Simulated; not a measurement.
# Y3Ge2F: what a guessed cell relaxes into

Where does this trial cell of Y3Ge2F go when cell and atoms are let free?

Program: an electronic-structure code. Level of theory: DFT PBE, scalar-relativistic, plane waves, PAW. These are calculated values, not measurements.

1 further run of the same task is left out (it didn't finish).

**1. The system as given**

The structure is hexagonal, space group P6/mmm (No. 191). Conventional cell: a = 5.822 Å, b = 5.822 Å, c = 4.392 Å, α = 90.00°, β = 90.00°, γ = 120.00°. Y (site symmetry mmm) is surrounded by 4 Ge at 2.77 Å and 4 Y at 2.91 Å and 4 F at 3.65 Å. Around Ge (site symmetry -6m2) lie 6 Y at 2.77 Å and 3 F at 3.36 Å and 3 Ge at 3.36 Å. Around F (site symmetry 6/mmm) lie 6 Ge at 3.36 Å and 12 Y at 3.65 Å.

Structure file:

```xyz
6
Lattice="5.8221 0.0000 0.0000 -2.9111 5.0421 0.0000 0.0000 0.0000 4.3921" Properties=species:S:1:pos:R:3 pbc="T T T"
Y     2.9111    0.0000    2.1961
Y    -1.4555    2.5211    2.1961
Y     1.4555    2.5211    2.1961
Ge    0.0000    3.3614    0.0000
Ge    2.9111    1.6807    0.0000
F     0.0000    0.0000    0.0000
```

The cell is invented: random cell by space group and Wyckoff sites (P6/mmm, No. 191). Its size is a rough estimate.

**2. Probe: one point on a coarse mesh**

The input, input.yaml:

```yaml
crystal:
  lattice:
    - [5.82211953, 0.0, 0.0]
    - [-2.91105976, 5.04210342, 0.0]
    - [0.0, 0.0, 4.39214425]
  atoms:
    - { symbol: "Y", position: [0.5, 0.0, 0.5] }
    - { symbol: "Y", position: [0.0, 0.5, 0.5] }
    - { symbol: "Y", position: [0.5, 0.5, 0.5] }
    - { symbol: Ge, position: [0.33333333, 0.66666667, 0.0] }
    - { symbol: Ge, position: [0.66666667, 0.33333333, 0.0] }
    - { symbol: F, position: [0.0, 0.0, 0.0] }
basis:
  ecutwfc: 420
kpoints:
  mp_grid: { grid: [3, 3, 4] }
hamiltonian:
  xc: pbe
scf:
  occupations: { method: gaussian, width: 0.1 }
  lower_state_search: "off"
output:
  forces: true
  stress: true
  eigenvalues: true
```

Command:

```bash
dft run input.yaml --threads 1 --pin off --max-ram 2048MiB --backend cpu --events-out ev --progress --plain --runs-dir out
```

The program printed, shortened:

```text
[...]
SCF converged after 8 iterations
Free energy (F): -20940.443361 eV
[...]
E sigma→0 (E₀):  -20940.423523 eV
Entropy (-TS):   -0.039676 eV (-6.613 meV/atom)
Fermi energy:    10.276278 eV
[...]
--- Forces (eV/Å), atoms counted from 1 ---
  atom   1  Y     -0.00000000     0.00000000     0.00000000
  atom   2  Y      0.00000000    -0.00000000     0.00000000
  atom   3  Y      0.00000000     0.00000000     0.00000000
  atom   4  Ge     0.00000000     0.00000000     0.00000000
  atom   5  Ge    -0.00000000    -0.00000000     0.00000000
  atom   6  F     -0.00000000     0.00000000     0.00000000
[...]
--- Stress (GPa, compression-positive) ---
       22.493558       0.000000       0.000000
        0.000000      22.493558       0.000000
        0.000000       0.000000      13.666456
  P = ⅓ Tr σ = 19.5512 GPa (195.512 kbar)
--- Band table (eV; the first three rows and the last of 9) ---
[...]
```

Run time: 7 s. Hardware: 1 thread of AMD EPYC, shared host; peak memory 0.44 GiB.

Read-out: pressure 19.6 GPa, largest force 0.00 eV/Å, gap on this mesh none (metal). A guess like this is first relaxed loosely on the coarse mesh.

(Continued in part 2 of 3.)
